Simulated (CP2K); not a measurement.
**C2H7AlO (SMILES [CH3][Al]([CH3])[OH]) at GFN2-xTB**

Aim: the vertical ionisation energy of C2H7AlO at GFN2-xTB, from 2 runs. 

Program for the calculation: CP2K 2026.2.

5 further runs of the same task are left out: 1 that didn't finish, 4 set aside as unsound or not needed. Runs told in other sessions of the task aren't counted.

**1. The system as given**

C2H7AlO has 11 atoms, charge 0, and is taken as a singlet. As SMILES, `[CH3][Al]([CH3])[OH]`. The shape is that of a PBE0-D4/def2-TZVP optimisation.

Bond lengths: C1–Al2 1.945 Å, Al2–C3 1.954 Å, Al2–O4 1.705 Å, C1–H5 1.095 Å, C1–H6 1.095 Å, C1–H7 1.092 Å, C3–H8 1.096 Å, C3–H9 1.094 Å, C3–H10 1.094 Å, O4–H11 0.955 Å. Some angles: C1–Al2–C3 124.1°, C1–Al2–O4 115.8°, C3–Al2–O4 120.1°, Al2–C1–H5 111.5°, Al2–C1–H6 111.0°, Al2–C1–H7 111.9°, Al2–C3–H8 110.5°, Al2–C3–H9 112.7°, Al2–C3–H10 111.9°, Al2–O4–H11 123.0°.

**2. The energy at GFN2-xTB**

Input file molecule.xyz:

```xyz
11

C     -0.015900     1.513700    -1.055700
Al    -0.229400    -0.242300    -0.246600
C      0.537500    -0.754200     1.475800
O     -1.135900    -1.369900    -1.148400
H      1.037800     1.807200    -1.105000
H     -0.523000     2.283700    -0.464200
H     -0.425500     1.548200    -2.067700
H      1.530400    -1.197100     1.337200
H     -0.068800    -1.495100     2.004500
H      0.667000     0.108000     2.136200
H     -1.308600    -2.259500    -0.845500
```

Input file mol.inp:

```
&GLOBAL
   PROJECT mol
   RUN_TYPE ENERGY
   PRINT_LEVEL MEDIUM
&END

&FORCE_EVAL
   METHOD Quickstep
   &DFT
      CHARGE 0
      MULTIPLICITY 1
      ! Quickstep
      &QS
         METHOD XTB
         EPS_DEFAULT 1.0E-10
         &XTB
            GFN_TYPE TBLITE
            &TBLITE
               METHOD GFN2
            &END
            CHECK_ATOMIC_CHARGES F
         &END
      &END
      &POISSON
         PERIODIC NONE
         POISSON_SOLVER ANALYTIC
      &END
      ! SCF settings
      &SCF
         SCF_GUESS ATOMIC
         EPS_SCF 1.0E-06
         MAX_SCF 150
         ADDED_MOS 8
         &DIAGONALIZATION
            ALGORITHM STANDARD
         &END
         &MIXING
            METHOD DIRECT_P_MIXING
            ALPHA 0.4
         &END
      &END
      &PRINT
         &MOMENTS
            PERIODIC F
            REFERENCE COM
            MAX_MOMENT 1
         &END
         &MO ON
            ENERGIES T
            OCCUPATION_NUMBERS T
            NDIGITS 6
            &EACH
               QS_SCF 0
            &END
            ADD_LAST NUMERIC
         &END
         &HIRSHFELD OFF
         &END
      &END
   &END
   ! atoms, cell and kinds
   &SUBSYS
      &CELL
         ABC [angstrom] 10.8 12.5 12.2
         PERIODIC NONE
      &END
      &TOPOLOGY
         COORD_FILE_NAME molecule.xyz
         COORD_FILE_FORMAT XYZ
         &CENTER_COORDINATES
         &END
      &END
   &END
&END
```

Run with:

```sh
$ OMP_NUM_THREADS=1 cp2k.psmp mol.inp > mol.out
```

The log of the run:

```text
CP2K| version string:                                       CP2K version 2026.2
[...]
 GLOBAL| Method name                                                        CP2K
[...]
 GLOBAL| Run type                                                         ENERGY
[...]
                             - Atoms:                                         11
[...]
                             - Spherical basis functions:                     28
[...]
 Number of electrons:                                                         24
[...]
  *** SCF run converged in    16 steps ***
[...]
  Fermi energy:                                                -0.23058740588033
[...]
 TB_DIPOLE| Moment [Debye]          0.30765036      -0.41553957       0.87632391
 TB_DIPOLE| Derivative [a.u.]       0.00000000       0.00000000       0.00000000
[...]
 ENERGY| Total FORCE_EVAL ( QS ) energy [hartree]            -13.015346481566214
[...]
```

Wall time 0.28 s (1 thread of Arm Neoverse V1, shared host).

**3. The doublet cation, same level**

molecule.xyz is that of step 2.

Input file mol.inp:

```
&GLOBAL
    PROJECT mol
    RUN_TYPE ENERGY
    PRINT_LEVEL MEDIUM
&END GLOBAL

&FORCE_EVAL
    METHOD QS
    &DFT
        CHARGE 1
        MULTIPLICITY 2
        UNRESTRICTED_KOHN_SHAM T
        &QS
            METHOD XTB
            EPS_DEFAULT 1.0E-10
            &XTB
                GFN_TYPE TBLITE
                &TBLITE
                    METHOD GFN2
                &END TBLITE
                CHECK_ATOMIC_CHARGES F
            &END XTB
        &END QS
        &POISSON
            PERIODIC NONE
            POISSON_SOLVER ANALYTIC
        &END POISSON
        &SCF
            SCF_GUESS ATOMIC
            EPS_SCF 1.0E-06
            MAX_SCF 150
            ADDED_MOS 8
            &DIAGONALIZATION
                ALGORITHM STANDARD
            &END DIAGONALIZATION
            &MIXING
                METHOD DIRECT_P_MIXING
                ALPHA 0.4
            &END MIXING
            &SMEAR ON
                METHOD FERMI_DIRAC
                ELECTRONIC_TEMPERATURE [K] 300
                FIXED_MAGNETIC_MOMENT 1.0
            &END SMEAR
        &END SCF
        &PRINT
            &MOMENTS
                PERIODIC F
                REFERENCE COM
                MAX_MOMENT 1
            &END MOMENTS
            &MO ON
                ENERGIES T
                OCCUPATION_NUMBERS T
                NDIGITS 6
                &EACH
                    QS_SCF 0
                &END EACH
                ADD_LAST NUMERIC
            &END MO
            &HIRSHFELD OFF
            &END HIRSHFELD
        &END PRINT
    &END DFT
    &SUBSYS
        &CELL
            ABC 10.8 12.5 12.2
            PERIODIC NONE
        &END CELL
        &TOPOLOGY
            COORD_FILE_NAME molecule.xyz
            COORD_FILE_FORMAT XYZ
            &CENTER_COORDINATES
            &END CENTER_COORDINATES
        &END TOPOLOGY
    &END SUBSYS
&END FORCE_EVAL
```

Run with:

```sh
$ OMP_NUM_THREADS=1 cp2k.psmp -i mol.inp -o mol.out
```

The log of the run:

```text
CP2K| version string:                                       CP2K version 2026.2
[...]
 GLOBAL| Method name                                                        CP2K
[...]
 GLOBAL| Run type                                                         ENERGY
[...]
                             - Atoms:                                         11
[...]
                             - Spherical basis functions:                     28
[...]
 Number of electrons:                                                         12
[...]
  *** SCF run converged in    20 steps ***
[...]
  Fermi energy:                                                -0.52923610878718
[...]
 TB_DIPOLE| Moment [Debye]          2.01332078       1.63948413       2.54682714
 TB_DIPOLE| Derivative [a.u.]       0.00000000       0.00000000       0.00000000
[...]
 ENERGY| Total FORCE_EVAL ( QS ) energy [hartree]            -12.536692724917076
[...]
```

Wall time 0.32 s (1 thread of Arm Neoverse V1, shared host).

**4. Results**

At GFN2-xTB:

```
                                                  quantity          value
                             singlet C2H7AlO: total energy   -13.01535 Eh
singlet C2H7AlO: dipole moment (from atomic charges alone)         1.02 D
                              singlet C2H7AlO: HOMO energy       -9.89 eV
                              singlet C2H7AlO: LUMO energy       -5.38 eV
                            singlet C2H7AlO: HOMO–LUMO gap        4.51 eV
                        singlet C2H7AlO: dispersion energy  -10.88 kJ/mol
                              doublet cation: total energy   -12.53669 Eh
        doublet cation: HOMO energy (highest over α and β)      -16.67 eV
         doublet cation: LUMO energy (lowest over α and β)      -16.18 eV
                         doublet cation: dispersion energy   -8.86 kJ/mol
        vertical ionisation energy (to the doublet cation)      13.025 eV
```

The vertical ionisation energy comes to 13.02 eV (1257 kJ/mol). No empirical shift is applied, and without it xTB methods put this difference several eV too high. The dipole (singlet C2H7AlO) comes from point charges on the atoms alone, without atomic dipoles, so it is partial.
